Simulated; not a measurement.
# CsB5: from a guess to a relaxed structure

Where does this trial cell of CsB5 go when cell and atoms are let free?

Computed with an electronic-structure code (DFT PBE, scalar-relativistic, plane waves, PAW, unless a step's input says otherwise).

**1. The structure to begin with**

It takes space group P6/mmm (No. 191, hexagonal). The conventional cell has a = 4.153 Å, b = 4.153 Å, c = 6.536 Å, α = 90.00°, β = 90.00°, γ = 120.00°. Around Cs (site symmetry 6/mmm) lie 14 B at 2.61 to 3.27 Å. Around B (site symmetry 3m) lie 4 B at 2.05 to 2.40 Å and 3 Cs at 2.61 Å. B (site symmetry 6/mmm) is surrounded by 2 Cs at 3.27 Å and 12 B at 3.28 Å.

Structure file:

```cif
data_structure
_symmetry_space_group_name_H-M 'P6/mmm'
_symmetry_Int_Tables_number 191
_cell_length_a 4.1535
_cell_length_b 4.1535
_cell_length_c 6.5357
_cell_angle_alpha 90.000
_cell_angle_beta 90.000
_cell_angle_gamma 120.000
_cell_volume 97.64
loop_
_atom_site_label
_atom_site_type_symbol
_atom_site_symmetry_multiplicity
_atom_site_Wyckoff_symbol
_atom_site_fract_x
_atom_site_fract_y
_atom_site_fract_z
_atom_site_occupancy
Cs1 Cs 1 a 0.00000 0.00000 0.00000 1
B1 B 4 h 0.33333 0.66667 0.15653 1
B2 B 1 b 0.00000 0.00000 0.50000 1
```

A structure generator made this guess: random cell by space group and Wyckoff sites (P6/mmm, No. 191). The dimensions are guesses.

**2. The guess as it stands, on a coarse mesh**

File input.yaml:

```yaml
crystal:
  lattice:
    - [4.15346377, 0.0, 0.0]
    - [-2.07673188, 3.59700514, 0.0]
    - [0.0, 0.0, 6.53568464]
  atoms:
    - { symbol: Cs, position: [0.0, 0.0, 0.0] }
    - { symbol: B, position: [0.33333333, 0.66666667, 0.15652799] }
    - { symbol: B, position: [0.66666667, 0.33333333, 0.15652799] }
    - { symbol: B, position: [0.66666667, 0.33333333, 0.84347201] }
    - { symbol: B, position: [0.33333333, 0.66666667, 0.84347201] }
    - { symbol: B, position: [0.0, 0.0, 0.5] }
basis:
  ecutwfc: 420
kpoints:
  mp_grid: { grid: [6, 6, 4] }
hamiltonian:
  xc: pbe
scf:
  occupations: { method: gaussian, width: 0.1 }
  lower_state_search: "off"
output:
  forces: true
  stress: true
  eigenvalues: true
```

The run is started by

```console
> dft run input.yaml --threads 1 --pin off --max-ram 2048MiB --backend cpu --events-out ev --progress --plain --runs-dir out
```

Log, shortened:

```text
[...]
SCF converged after 7 iterations
Free energy (F): -6431.548066 eV
[...]
E sigma→0 (E₀):  -6431.540000 eV
Entropy (-TS):   -0.016131 eV (-2.689 meV/atom)
Fermi energy:    5.532302 eV
[...]
--- Forces (eV/Å), atoms counted from 1 ---
  atom   1  Cs     0.00000000     0.00000000     0.00000000
  atom   2  B      0.00000000    -0.00000000    -0.40348001
  atom   3  B     -0.00000000     0.00000000    -0.40348001
  atom   4  B     -0.00000000     0.00000000     0.40348001
  atom   5  B      0.00000000    -0.00000000     0.40348001
  atom   6  B      0.00000000     0.00000000     0.00000000
[...]
--- Stress (GPa, compression-positive) ---
        6.211912      -0.000000      -0.000000
        0.000000       6.211912      -0.000000
       -0.000000      -0.000000     -10.616303
  P = ⅓ Tr σ = 0.6025 GPa (6.025 kbar)
--- Band table (eV; the first three rows and the last of 21) ---
  k-point 0: bands = ["-15.9707", "-4.4223", "-2.9626", "-2.9626", "-2.8489", "-0.4808", "1.8651", "2.3844", "2.3844", "2.4800", "4.6232", "5.8412", "5.8412", "6.5778", "6.9200", "7.1523", "7.1523", "8.0209"]
[...]
```

Wall time 3.9 s (1 thread of Intel Xeon Platinum 8375C at 2.90GHz (Ice Lake), shared host); peak memory 0.39 GiB.

From the probe: pressure 0.6 GPa, largest force 0.40 eV/Å, gap on this mesh none (metal). A guess like this is first relaxed loosely on the coarse mesh.

(Part 1 of 3 ends here.)
